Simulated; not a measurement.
**C2H7ClSi2: two torsions**

Method: RKS PBE-D4/def2-SVP; program: unnamed code.

## 1. Starting geometry

SMILES `C=C[SiH2][SiH2]Cl`, 12 atoms, charge 0, spin multiplicity 1.

Atoms are counted from 1 here; the program's logs count them from 0.

Bond lengths: C1–C2 1.349 Å, C1–H6 1.104 Å, C1–H7 1.104 Å, C2–Si3 1.877 Å, C2–H8 1.106 Å, Si3–Si4 2.353 Å, Si3–H9 1.507 Å, Si3–H10 1.507 Å, Si4–Cl5 2.101 Å, Si4–H11 1.505 Å, Si4–H12 1.505 Å. Angles: C2–C1–H6 121.9°, C2–C1–H7 122.0°, H6–C1–H7 116.2°, C1–C2–Si3 124.2°, C1–C2–H8 118.7°, Si3–C2–H8 117.0°, C2–Si3–Si4 107.3°, C2–Si3–H9 111.6°, C2–Si3–H10 110.2°, Si4–Si3–H9 107.2°, Si4–Si3–H10 111.3°, H9–Si3–H10 109.2°, Si3–Si4–Cl5 104.9°, Si3–Si4–H11 112.3°, Si3–Si4–H12 114.4°, Cl5–Si4–H11 108.1°, Cl5–Si4–H12 108.4°, H11–Si4–H12 108.6°.

Geometry (Å):

```mol
C2H7ClSi2
  3D, bonds by distance, orders not assigned

 12 11  0  0  0  0  0  0  0  0999 V2000
   -0.9681    1.7778    1.2345 C   0  0
   -0.7027    1.1092    0.0938 C   0  0
    0.9309    0.2626   -0.2785 Si  0  0
    0.4774   -2.0243   -0.5970 Si  0  0
   -1.0151   -2.0769   -2.0750 Cl  0  0
   -1.9532    2.2387    1.4247 H   0  0
   -0.2132    1.8965    2.0317 H   0  0
   -1.5027    1.0125   -0.6644 H   0  0
    1.5434    0.7773   -1.5560 H   0  0
    1.8985    0.4764    0.8575 H   0  0
   -0.0713   -2.6753    0.6437 H   0  0
    1.6532   -2.8297   -1.0809 H   0  0
  1  2  8  0
  1  6  8  0
  1  7  8  0
  2  3  8  0
  2  8  8  0
  3  4  8  0
  3  9  8  0
  3 10  8  0
  4  5  8  0
  4 11  8  0
  4 12  8  0
M  END
```

This geometry comes from a loose relaxation at PBE in a small basis, which is not shown.

## 3. Plan of the scan

First coordinate, dihedral H6–C1–C2–Si3: 12 values from −180 to 150 °, periodic. Second coordinate, dihedral C2–Si3–Si4–Cl5: 12 values from −180 to 150 °, periodic.

Nothing else is relaxed (all other coordinates rigid). Energies count from the relaxed molecule at the same level. Points are written as (first, second).

(The set-up runs are not shown.)

## 4. The run at (90°, −180°)

input.yaml

```yaml
crystal:
  periodic: [false, false, false]
  atoms:
    - { symbol: C, position_ang: [-0.972853, 1.774879, 1.230137] }
    - { symbol: C, position_ang: [-0.699282, 1.116411, 0.085745] }
    - { symbol: Si, position_ang: [0.019771, 1.923052, -1.44892] }
    - { symbol: Si, position_ang: [2.087971, 0.88862, -1.886207] }
    - { symbol: Cl, position_ang: [2.824497, 1.840874, -3.607552] }
    - { symbol: H, position_ang: [-1.957042, 2.240053, 1.414065] }
    - { symbol: H, position_ang: [-0.226326, 1.881271, 2.03655] }
    - { symbol: H, position_ang: [-0.869596, 0.024237, 0.046262] }
    - { symbol: H, position_ang: [-0.855352, 1.697712, -2.655326] }
    - { symbol: H, position_ang: [0.190064, 3.404215, -1.226509] }
    - { symbol: H, position_ang: [1.941581, -0.57787, -2.189753] }
    - { symbol: H, position_ang: [3.103652, 1.051394, -0.787637] }
basis:
  gaussian: { orbitals: def2-SVP }
hamiltonian:
  xc: pbe
  dispersion: d4
output:
  forces: true
```

Started as:

```console
$ dft run input.yaml --threads 1 --pin off --max-ram 2560MiB --backend cpu --events-out ev --progress --plain --runs-dir out
```

What time and memory should one allow on 1 thread of Arm Neoverse N1, shared host?

About 15 s, with a peak of 0.23 GiB.
